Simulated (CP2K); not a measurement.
**A workflow on CH5FSn (SMILES [H][Sn]([H])([CH3])[F])**

Aim: a geometry optimisation (IPEA1-xTB), then a geometry optimisation (IPEA1-xTB), then a structure relaxation (IPEA1-xTB), then a geometry optimisation (IPEA1-xTB), then a structure relaxation (IPEA1-xTB), then a structure relaxation (IPEA1-xTB) of CH5FSn. 

The calculation is run with CP2K 2026.2.

2 further runs of the same task are left out: 2 set aside as unsound or not needed.

## Step 1: Starting point

CH5FSn: 8 atoms, total charge 0, spin state singlet. SMILES: `[H][Sn]([H])([CH3])[F]`. One bond was lengthened or shortened from a relaxed shape. The run starts from this shape.

Bond lengths: Sn1–C4 2.156 Å, Sn1–F8 1.949 Å, Sn1–H2 1.688 Å, Sn1–H3 1.689 Å, C4–H5 1.084 Å, C4–H6 1.085 Å, C4–H7 0.977 Å. Some angles: C4–Sn1–F8 102.8°, Sn1–C4–H5 111.1°, Sn1–C4–H6 108.5°, Sn1–C4–H7 108.8°, H2–Sn1–C4 118.8°, H2–Sn1–F8 101.1°, H3–Sn1–C4 118.8°, H3–Sn1–F8 101.1°, H5–C4–H6 109.6°, H5–C4–H7 109.6°.

## Step 2: A geometry optimisation at IPEA1-xTB (held atoms (7, 4), held value 0.977 angstrom, restraint k 0.5 a.u.) (run 1)

Input file mol.inp:

```
&GLOBAL
    PROJECT mol
    RUN_TYPE GEO_OPT
    PRINT_LEVEL LOW
&END GLOBAL
&FORCE_EVAL
    METHOD Quickstep
    &DFT
        CHARGE 0
        MULTIPLICITY 1
        &QS
            METHOD XTB
            EPS_DEFAULT 1.0E-10
            &XTB
                GFN_TYPE TBLITE
                &TBLITE
                    METHOD IPEA1
                &END TBLITE
                CHECK_ATOMIC_CHARGES F
            &END XTB
        &END QS
        &POISSON
            PERIODIC NONE
            POISSON_SOLVER ANALYTIC
        &END POISSON
        &SCF
            SCF_GUESS ATOMIC
            EPS_SCF 1.0E-07
            MAX_SCF 150
            ADDED_MOS 8
            &DIAGONALIZATION
                ALGORITHM STANDARD
            &END DIAGONALIZATION
            &MIXING
                METHOD DIRECT_P_MIXING
                ALPHA 0.4
            &END MIXING
        &END SCF
        &PRINT
            &MOMENTS
                PERIODIC F
                REFERENCE COM
                MAX_MOMENT 1
            &END MOMENTS
            &MULLIKEN OFF
            &END MULLIKEN
            &HIRSHFELD OFF
            &END HIRSHFELD
        &END PRINT
    &END DFT
    &SUBSYS
        &CELL
            ABC [angstrom] 11.7 12.1 11.4
            PERIODIC NONE
        &END CELL
        &COORD
            UNIT bohr
            Sn     1.0859576    -1.2577564     0.5610370
            H      1.0036222    -1.7852545     3.7067696
            H      4.0048663    -1.8432502    -0.5876141
            C     -1.0302900     1.8743135    -0.9568855
            H     -0.2988337     3.6593488    -0.2703669
            H     -2.9906541     1.6696751    -0.3909503
            H     -0.9206746     1.8279510    -2.7993080
            F     -0.7687708    -4.1810871    -0.6954419
        &END COORD
        &TOPOLOGY
            &CENTER_COORDINATES
            &END CENTER_COORDINATES
        &END TOPOLOGY
        &COLVAR
            &DISTANCE
                ATOMS 7 4
            &END DISTANCE
        &END COLVAR
    &END SUBSYS
&END FORCE_EVAL
&MOTION
    &GEO_OPT
        OPTIMIZER BFGS
        MAX_ITER 100
        MAX_FORCE 0.001
        RMS_FORCE 6.7E-04
    &END GEO_OPT
    &CONSTRAINT
        &COLLECTIVE
            COLVAR 1
            INTERMOLECULAR T
            TARGET [angstrom] 0.9770
            &RESTRAINT
                K 0.5
            &END RESTRAINT
        &END COLLECTIVE
    &END CONSTRAINT
    &PRINT
        &TRAJECTORY
            &EACH
                GEO_OPT 1
            &END EACH
        &END TRAJECTORY
        &FORCES ON
            &EACH
                GEO_OPT 1
            &END EACH
        &END FORCES
        &RESTART OFF
        &END RESTART
        &RESTART_HISTORY OFF
        &END RESTART_HISTORY
    &END PRINT
&END MOTION
```

Run with:

```console
$ OMP_NUM_THREADS=1 cp2k.psmp mol.inp > mol.out
```

The log of the run:

```text
CP2K| version string:                                       CP2K version 2026.2
[...]
 GLOBAL| Method name                                                        CP2K
[...]
 GLOBAL| Run type                                                        GEO_OPT
[...]
                             - Atoms:                                          8
[...]
                             - Spherical basis functions:                     29
[...]
 Number of electrons:                                                         20
[...]
  *** SCF run converged in    14 steps ***
[...]
 ENERGY| Total FORCE_EVAL ( QS ) energy [hartree]            -13.053411824460238
[...]
 OPT| Step number                                                              0
[...]
 OPT| Total energy [hartree]                                      -13.0534118245
[...]
 OPT| Step number                                                             11
[...]
 OPT| Total energy [hartree]                                      -13.0667849208
[...]
 OPT| Step number                                                             12
[...]
 OPT| Total energy [hartree]                                      -13.0667856031
[...]
 ***                    GEOMETRY OPTIMIZATION COMPLETED                      ***
[...]
  *** SCF run converged in     1 steps ***
[...]
  Fermi energy:                                                -0.27491588527215
[...]
 TB_DIPOLE| Moment [Debye]          1.54881027       3.40641921       1.05425034
 TB_DIPOLE| Derivative [a.u.]       0.00000000       0.00000000       0.00000000
 ENERGY| Total FORCE_EVAL ( QS ) energy [hartree]            -13.066785603139502
[...]
```

Wall time 0.52 s (1 thread of Arm Neoverse V1, shared host).

The path in brief:

```
step  energy from the first frame kept (eV)
   1                                 0.0000
   2                                -0.4036
   3                                -0.4200
   4                                -0.4295
   5                                -0.4322
   6                                -0.4334
   7                                -0.4350
   8                                -0.4362
   9                                -0.4366
  10                                -0.4367
  11                                -0.4368
  12                                -0.4368
  13                                -0.4368
```

After the run. Bond lengths: Sn1–C4 2.156 Å, Sn1–F8 2.091 Å, Sn1–H2 1.620 Å, Sn1–H3 1.620 Å, C4–H5 1.092 Å, C4–H6 1.093 Å, C4–H7 1.017 Å. Some angles: C4–Sn1–F8 94.8°, Sn1–C4–H5 113.2°, Sn1–C4–H6 108.2°, Sn1–C4–H7 110.4°, H2–Sn1–C4 121.3°, H2–Sn1–F8 96.0°, H3–Sn1–C4 121.8°, H3–Sn1–F8 96.0°, H5–C4–H6 107.3°, H5–C4–H7 109.0°.

## Step 3: A structure relaxation at IPEA1-xTB (held atoms (7, 4), held value 1.0313 angstrom, restraint k 0.5 a.u.) (run 2)

Input file run.inp:

```
&GLOBAL
 PROJECT_NAME run
 RUN_TYPE GEO_OPT
 PRINT_LEVEL LOW
&END
&FORCE_EVAL
 METHOD QUICKSTEP
 &DFT
  &QS
   METHOD XTB
   EPS_DEFAULT 1.0E-10
   &XTB
    GFN_TYPE TBLITE
    &TBLITE
     METHOD IPEA1
    &END
    CHECK_ATOMIC_CHARGES F
   &END
  &END
  &POISSON
   PERIODIC NONE
   POISSON_SOLVER ANALYTIC
  &END
  &SCF
   SCF_GUESS ATOMIC
   EPS_SCF 1.0E-07
   MAX_SCF 150
   ADDED_MOS 8
   &DIAGONALIZATION
    ALGORITHM STANDARD
   &END
   &MIXING
    METHOD DIRECT_P_MIXING
    ALPHA 0.4
   &END
  &END
  &PRINT
   &MOMENTS
    PERIODIC F
    REFERENCE COM
    MAX_MOMENT 1
   &END
   &MULLIKEN OFF
   &END
   &HIRSHFELD OFF
   &END
  &END
 &END
 &SUBSYS
  &CELL
   ABC 11.7 12.1 11.5
   PERIODIC NONE
  &END
  &COORD
   UNIT bohr
   Sn     1.0798651    -1.2551788     0.6634356
   H      0.9975297    -1.7826769     3.8091682
   H      3.9987739    -1.8406726    -0.4852155
   C     -1.0363825     1.8768911    -0.8544869
   H     -0.3049262     3.6619264    -0.1679683
   H     -2.9967466     1.6722527    -0.2885517
   H     -0.9206746     1.8279510    -2.7993080
   F     -0.7748633    -4.1785095    -0.5930433
  &END
  &TOPOLOGY
   &CENTER_COORDINATES
   &END
  &END
  &COLVAR
   &DISTANCE
    ATOMS 7 4
   &END
  &END
 &END
&END
&MOTION
 &GEO_OPT
  OPTIMIZER BFGS
  MAX_ITER 100
  MAX_FORCE 0.001
  RMS_FORCE 6.7E-04
 &END
 &CONSTRAINT
  &COLLECTIVE
   COLVAR 1
   INTERMOLECULAR T
   TARGET [angstrom] 1.0313
   &RESTRAINT
    K 0.5
   &END
  &END
 &END
 &PRINT
  &TRAJECTORY
   &EACH
    GEO_OPT 1
   &END
  &END
  &FORCES ON
   &EACH
    GEO_OPT 1
   &END
  &END
  &RESTART OFF
  &END
  &RESTART_HISTORY OFF
  &END
 &END
&END
```

Run with:

```console
$ OMP_NUM_THREADS=1 cp2k.psmp run.inp > run.out
```

The log of the run:

```text
CP2K| version string:                                       CP2K version 2026.2
[...]
 GLOBAL| Method name                                                        CP2K
[...]
 GLOBAL| Run type                                                        GEO_OPT
[...]
                             - Atoms:                                          8
[...]
                             - Spherical basis functions:                     29
[...]
 Number of electrons:                                                         20
[...]
  *** SCF run converged in    14 steps ***
[...]
 ENERGY| Total FORCE_EVAL ( QS ) energy [hartree]            -13.062999621689235
[...]
 OPT| Step number                                                              0
[...]
 OPT| Total energy [hartree]                                      -13.0629996217
[...]
 OPT| Step number                                                             12
[...]
 OPT| Total energy [hartree]                                      -13.0724735932
[...]
 OPT| Step number                                                             13
[...]
 OPT| Total energy [hartree]                                      -13.0724738217
[...]
 ***                    GEOMETRY OPTIMIZATION COMPLETED                      ***
[...]
  *** SCF run converged in     1 steps ***
[...]
  Fermi energy:                                                -0.27463909412879
[...]
 TB_DIPOLE| Moment [Debye]          1.55228704       3.40258370       1.05194742
 TB_DIPOLE| Derivative [a.u.]       0.00000000       0.00000000       0.00000000
 ENERGY| Total FORCE_EVAL ( QS ) energy [hartree]            -13.072473821685305
[...]
```

Run time: 0.54 s. Hardware: 1 thread of Arm Neoverse V1, shared host.

Steps, from the record of the run:

```
step  energy from the first frame kept (eV)
   1                                 0.0000
   2                                -0.1358
   3                                -0.1497
   4                                -0.1614
   5                                -0.1645
   6                                -0.1659
   7                                -0.1673
   8                                -0.1688
   9                                -0.1693
  10                                -0.1695
  11                                -0.1696
  12                                -0.1696
  13                                -0.1696
  14                                -0.1696
```

After the run. Bond lengths: Sn1–C4 2.154 Å, Sn1–F8 2.091 Å, Sn1–H2 1.620 Å, Sn1–H3 1.620 Å, C4–H5 1.091 Å, C4–H6 1.092 Å, C4–H7 1.051 Å. Some angles: C4–Sn1–F8 94.8°, Sn1–C4–H5 113.7°, Sn1–C4–H6 108.7°, Sn1–C4–H7 110.1°, H2–Sn1–C4 121.2°, H2–Sn1–F8 96.1°, H3–Sn1–C4 121.6°, H3–Sn1–F8 96.1°, H5–C4–H6 107.6°, H5–C4–H7 108.5°.

## Step 4: A geometry optimisation at IPEA1-xTB (held atoms (7, 4), held value 1.0855 angstrom, restraint k 0.5 a.u.) (run 3)

Input file calc.inp:

```
&GLOBAL
 PROJECT_NAME calc
 RUN_TYPE GEO_OPT
 PRINT_LEVEL LOW
&END GLOBAL

&FORCE_EVAL
 METHOD QUICKSTEP
 &DFT
  CHARGE 0
  MULTIPLICITY 1
  &QS
   METHOD XTB
   EPS_DEFAULT 1.0E-10
   &XTB
    GFN_TYPE TBLITE
    &TBLITE
     METHOD IPEA1
    &END TBLITE
    CHECK_ATOMIC_CHARGES F
   &END XTB
  &END QS
  &POISSON
   PERIODIC NONE
   POISSON_SOLVER ANALYTIC
  &END POISSON
  &SCF
   SCF_GUESS ATOMIC
   EPS_SCF 1.0E-07
   MAX_SCF 150
   ADDED_MOS 8
   &DIAGONALIZATION
    ALGORITHM STANDARD
   &END DIAGONALIZATION
   &MIXING
    METHOD DIRECT_P_MIXING
    ALPHA 0.4
   &END MIXING
  &END SCF
  # extra output
  &PRINT
   &MOMENTS
    PERIODIC F
    REFERENCE COM
    MAX_MOMENT 1
   &END MOMENTS
   &MULLIKEN OFF
   &END MULLIKEN
   &HIRSHFELD OFF
   &END HIRSHFELD
  &END PRINT
 &END DFT
 # structure
 &SUBSYS
  &CELL
   ABC [angstrom] 11.7 12.1 11.6
   PERIODIC NONE
  &END CELL
  &COORD
   UNIT bohr
   Sn     1.0737840    -1.2526069     0.7656452
   H      0.9914486    -1.7801050     3.9113778
   H      3.9926927    -1.8381007    -0.3830059
   C     -1.0424636     1.8794630    -0.7522773
   H     -0.3110073     3.6644983    -0.0657587
   H     -3.0028277     1.6748246    -0.1863421
   H     -0.9206746     1.8279510    -2.7993080
   F     -0.7809444    -4.1759376    -0.4908337
  &END COORD
  &TOPOLOGY
   &CENTER_COORDINATES
   &END CENTER_COORDINATES
  &END TOPOLOGY
  &COLVAR
   &DISTANCE
    ATOMS 7 4
   &END DISTANCE
  &END COLVAR
 &END SUBSYS
&END FORCE_EVAL

&MOTION
 &GEO_OPT
  OPTIMIZER BFGS
  MAX_ITER 100
  MAX_FORCE 0.001
  RMS_FORCE 6.7E-04
 &END GEO_OPT
 &CONSTRAINT
  &COLLECTIVE
   COLVAR 1
   INTERMOLECULAR T
   TARGET [angstrom] 1.0855
   &RESTRAINT
    K 0.5
   &END RESTRAINT
  &END COLLECTIVE
 &END CONSTRAINT
 # extra output
 &PRINT
  &TRAJECTORY
   &EACH
    GEO_OPT 1
   &END EACH
  &END TRAJECTORY
  &FORCES ON
   &EACH
    GEO_OPT 1
   &END EACH
  &END FORCES
  &RESTART OFF
  &END RESTART
  &RESTART_HISTORY OFF
  &END RESTART_HISTORY
 &END PRINT
&END MOTION
```

Run with:

```console
$ OMP_NUM_THREADS=1 cp2k.psmp calc.inp > calc.out
```

The log of the run:

```text
CP2K| version string:                                       CP2K version 2026.2
[...]
 GLOBAL| Method name                                                        CP2K
[...]
 GLOBAL| Run type                                                        GEO_OPT
[...]
                             - Atoms:                                          8
[...]
                             - Spherical basis functions:                     29
[...]
 Number of electrons:                                                         20
[...]
  *** SCF run converged in    14 steps ***
[...]
 ENERGY| Total FORCE_EVAL ( QS ) energy [hartree]            -13.065996389627051
[...]
 OPT| Step number                                                              0
[...]
 OPT| Total energy [hartree]                                      -13.0659963896
[...]
 OPT| Step number                                                             11
[...]
 OPT| Total energy [hartree]                                      -13.0744651553
[...]
 OPT| Step number                                                             12
[...]
 OPT| Total energy [hartree]                                      -13.0744655654
[...]
 ***                    GEOMETRY OPTIMIZATION COMPLETED                      ***
[...]
  *** SCF run converged in     1 steps ***
[...]
  Fermi energy:                                                -0.27444346120633
[...]
 TB_DIPOLE| Moment [Debye]          1.55492634       3.39762996       1.04987832
 TB_DIPOLE| Derivative [a.u.]       0.00000000       0.00000000       0.00000000
 ENERGY| Total FORCE_EVAL ( QS ) energy [hartree]            -13.074465565405294
[...]
```

It took 0.52 s on 1 thread of Arm Neoverse V1, shared host.

Steps, from the record of the run:

```
step  energy from the first frame kept (eV)
   1                                 0.0000
   2                                -0.0610
   3                                -0.0688
   4                                -0.0798
   5                                -0.0817
   6                                -0.0832
   7                                -0.0854
   8                                -0.0862
   9                                -0.0866
  10                                -0.0867
  11                                -0.0868
  12                                -0.0868
  13                                -0.0868
```

After the run. Bond lengths: Sn1–C4 2.152 Å, Sn1–F8 2.090 Å, Sn1–H2 1.619 Å, Sn1–H3 1.620 Å, C4–H5 1.090 Å, C4–H6 1.091 Å, C4–H7 1.087 Å. Some angles: C4–Sn1–F8 94.8°, Sn1–C4–H5 114.1°, Sn1–C4–H6 109.2°, Sn1–C4–H7 109.8°, H2–Sn1–C4 121.2°, H2–Sn1–F8 96.1°, H3–Sn1–C4 121.4°, H3–Sn1–F8 96.1°, H5–C4–H6 107.9°, H5–C4–H7 108.0°.

## Step 5: A structure relaxation at IPEA1-xTB (held atoms (7, 4), held value 1.1398 angstrom, restraint k 0.5 a.u.) (run 4)

Input file mol.inp:

```
&GLOBAL
 PROJECT_NAME mol
 RUN_TYPE GEO_OPT
 PRINT_LEVEL LOW
&END GLOBAL
&FORCE_EVAL
 METHOD Quickstep
 &DFT
  &QS
   METHOD XTB
   EPS_DEFAULT 1.0E-10
   &XTB
    GFN_TYPE TBLITE
    &TBLITE
     METHOD IPEA1
    &END TBLITE
    CHECK_ATOMIC_CHARGES F
   &END XTB
  &END QS
  # isolated system
  &POISSON
   PERIODIC NONE
   POISSON_SOLVER ANALYTIC
  &END POISSON
  &SCF
   SCF_GUESS ATOMIC
   EPS_SCF 1.0E-07
   MAX_SCF 150
   ADDED_MOS 8
   &DIAGONALIZATION
    ALGORITHM STANDARD
   &END DIAGONALIZATION
   &MIXING
    METHOD DIRECT_P_MIXING
    ALPHA 0.4
   &END MIXING
  &END SCF
  # extra output
  &PRINT
   &MOMENTS
    PERIODIC F
    REFERENCE COM
    MAX_MOMENT 1
   &END MOMENTS
   &MULLIKEN OFF
   &END MULLIKEN
   &HIRSHFELD OFF
   &END HIRSHFELD
  &END PRINT
 &END DFT
 # atoms, cell and kinds
 &SUBSYS
  # box in angstrom
  &CELL
   ABC 11.7 12.1 11.6
   PERIODIC NONE
  &END CELL
  &COORD
   UNIT bohr
   Sn     1.0676915    -1.2500293     0.8680438
   H      0.9853561    -1.7775274     4.0137764
   H      3.9866002    -1.8355231    -0.2806073
   C     -1.0485561     1.8820406    -0.6498787
   H     -0.3170998     3.6670759     0.0366399
   H     -3.0089202     1.6774022    -0.0839435
   H     -0.9206746     1.8279510    -2.7993080
   F     -0.7870369    -4.1733600    -0.3884351
  &END COORD
  &TOPOLOGY
   &CENTER_COORDINATES
   &END CENTER_COORDINATES
  &END TOPOLOGY
  &COLVAR
   &DISTANCE
    ATOMS 7 4
   &END DISTANCE
  &END COLVAR
 &END SUBSYS
&END FORCE_EVAL
&MOTION
 &GEO_OPT
  OPTIMIZER BFGS
  MAX_ITER 100
  MAX_FORCE 0.001
  RMS_FORCE 6.7E-04
 &END GEO_OPT
 &CONSTRAINT
  &COLLECTIVE
   COLVAR 1
   INTERMOLECULAR T
   TARGET [angstrom] 1.1398
   &RESTRAINT
    K 0.5
   &END RESTRAINT
  &END COLLECTIVE
 &END CONSTRAINT
 &PRINT
  &TRAJECTORY
   &EACH
    GEO_OPT 1
   &END EACH
  &END TRAJECTORY
  &FORCES ON
   &EACH
    GEO_OPT 1
   &END EACH
  &END FORCES
  &RESTART OFF
  &END RESTART
  &RESTART_HISTORY OFF
  &END RESTART_HISTORY
 &END PRINT
&END MOTION
```

Run with:

```console
$ OMP_NUM_THREADS=1 cp2k.psmp -i mol.inp -o mol.out
```

The log of the run:

```text
CP2K| version string:                                       CP2K version 2026.2
[...]
 GLOBAL| Method name                                                        CP2K
[...]
 GLOBAL| Run type                                                        GEO_OPT
[...]
                             - Atoms:                                          8
[...]
                             - Spherical basis functions:                     29
[...]
 Number of electrons:                                                         20
[...]
  *** SCF run converged in    14 steps ***
[...]
 ENERGY| Total FORCE_EVAL ( QS ) energy [hartree]            -13.064260677020000
[...]
 OPT| Step number                                                              0
[...]
 OPT| Total energy [hartree]                                      -13.0642606770
[...]
 OPT| Step number                                                             12
[...]
 OPT| Total energy [hartree]                                      -13.0732862493
[...]
 OPT| Step number                                                             13
[...]
 OPT| Total energy [hartree]                                      -13.0732866308
[...]
 ***                    GEOMETRY OPTIMIZATION COMPLETED                      ***
[...]
  *** SCF run converged in     1 steps ***
[...]
  Fermi energy:                                                -0.27419559608898
[...]
 TB_DIPOLE| Moment [Debye]          1.55706105       3.39312533       1.04891936
 TB_DIPOLE| Derivative [a.u.]       0.00000000       0.00000000       0.00000000
 ENERGY| Total FORCE_EVAL ( QS ) energy [hartree]            -13.073286630799139
[...]
```

It took 0.54 s on 1 thread of Arm Neoverse V1, shared host.

Step by step:

```
step  energy from the first frame kept (eV)
   1                                 0.0000
   2                                -0.0905
   3                                -0.1021
   4                                -0.1317
   5                                -0.1357
   6                                -0.1381
   7                                -0.1395
   8                                -0.1409
   9                                -0.1420
  10                                -0.1423
  11                                -0.1424
  12                                -0.1424
  13                                -0.1424
  14                                -0.1424
```

After the run. Bond lengths: Sn1–C4 2.150 Å, Sn1–F8 2.090 Å, Sn1–H2 1.619 Å, Sn1–H3 1.619 Å, C4–H5 1.090 Å, C4–H6 1.090 Å, C4–H7 1.126 Å. Some angles: C4–Sn1–F8 94.9°, Sn1–C4–H5 114.6°, Sn1–C4–H6 109.7°, Sn1–C4–H7 109.5°, H2–Sn1–C4 121.2°, H2–Sn1–F8 96.2°, H3–Sn1–C4 121.2°, H3–Sn1–F8 96.2°, H5–C4–H6 108.2°, H5–C4–H7 107.4°.

(Part 1 of 2 ends here.)
